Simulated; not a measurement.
C2H2BCl2, SMILES C=[C]B(Cl)Cl, a single point in a Gaussian basis

Program: the Python package of the program (0.2.0).

Contents of `c2h2bcl2.xyz`:
```text
7

C    -1.27620   -0.40850    0.28190
C    -0.02970   -0.80540    0.02090
B     1.15410    0.18960   -0.25170
Cl    0.91000    2.02140   -0.23210
Cl    2.83180   -0.48760   -0.60050
H    -2.04490   -1.15200    0.46070
H    -1.54500    0.64250    0.32090
```

Typed at the interpreter:
```pycon
>>> from pathlib import Path
>>> import json
>>> import warnings
>>> import dft as az
>>> import numpy as np
>>> BASIS_SET = 'cc-pVDZ'
>>> warnings.simplefilter('ignore', az.DeckWarning)
>>> mol = az.Crystal.molecule_from_extxyz('c2h2bcl2.xyz')
>>> base = (
...     mol.calculation()
...     .basis(gaussian=BASIS_SET)
...     .functional(az.LibraryFunctional('wB97'))
...     .spin('collinear', total=1)
...     .forces()
...     .orbitals()
... )
>>> res = base.run(runs_dir='runs')
>>> data = res.report
>>> {key: value for key, value in data.items() if isinstance(value, (int, float)) and 'ev' in key}
{'free_energy_ev': -27827.258666139365, 'reference_energy_ev': -27827.258666139365}
>>> for key in ('converged', 'free_energy_ev', 'reference_energy_ev', 'n_frozen', 'n_occupied', 'n_virtual'):
...     print(f'{key:22s} {data[key]}')
...
converged              True
free_energy_ev         -27827.258666139365
reference_energy_ev    -27827.258666139365
n_frozen               0
n_occupied             [27, 26]
n_virtual              [61, 62]
>>> symbols = [site.symbol for site in mol.cartesian_sites]
>>> forces = np.array(data['forces_ev_ang'])
>>> print('largest force', round(float(np.linalg.norm(forces, axis=1).max()), 4), 'eV/A, rms', round(float(np.sqrt((forces ** 2).mean())), 4))
largest force 2.0758 eV/A, rms 0.8927
>>> charges = data['charge_distribution']
>>> print('dipole moment', round(4.803205 * float(np.linalg.norm(charges['dipole_moment_e_ang'])), 3), 'D')
dipole moment 2.304 D
>>> print('Mulliken:', [(s, round(q, 3)) for s, q in zip(symbols, charges['mulliken_charges_e'])])
Mulliken: [('C', 0.033), ('C', -0.133), ('B', 0.183), ('Cl', -0.11), ('Cl', -0.11), ('H', 0.065), ('H', 0.073)]
>>> lines = Path(data['orbitals_path']).read_text().splitlines()
>>> field_of = lambda key: [line.split('=')[1].strip() for line in lines if line.startswith(key)]
>>> orbitals = [(27.211386 * float(e), s, float(n)) for e, s, n in zip(field_of('Ene='), field_of('Spin='), field_of('Occup='))]
>>> homo = max(e for e, _, n in orbitals if n > 0.5)
>>> lumo = min(e for e, _, n in orbitals if n < 0.5)
>>> print(f'HOMO {homo:.3f} eV, LUMO {lumo:.3f} eV, gap {lumo - homo:.3f} eV')
HOMO -10.412 eV, LUMO -0.802 eV, gap 9.611 eV
>>> with open('c2h2bcl2.json', 'w') as handle:
...     json.dump({k: data[k] for k in ('free_energy_ev', 'reference_energy_ev', 'n_occupied', 'n_virtual')}, handle, indent=1)
...
```

`c2h2bcl2.json`, as written:
```json
{
 "free_energy_ev": -27827.258666139365,
 "reference_energy_ev": -27827.258666139365,
 "n_occupied": [
  27,
  26
 ],
 "n_virtual": [
  61,
  62
 ]
}
```

Reading the output:
- Total energies depend on the basis set; only differences at equal settings carry meaning.
- The geometry is a force-field or estimated start, not a minimum of this method, and the basis set is short of its limit.
- The run takes the species as open-shell (spin multiplicity 2), which needn't be its ground state.
- Levels such as HOMO and LUMO are orbital energies: with these approximate functionals they aren't the ionisation energy and electron affinity, and their gap isn't the fundamental gap.
- Timing: 17 s on 1 thread of Arm Neoverse V1, on a shared host, peak memory 0.34 GiB.
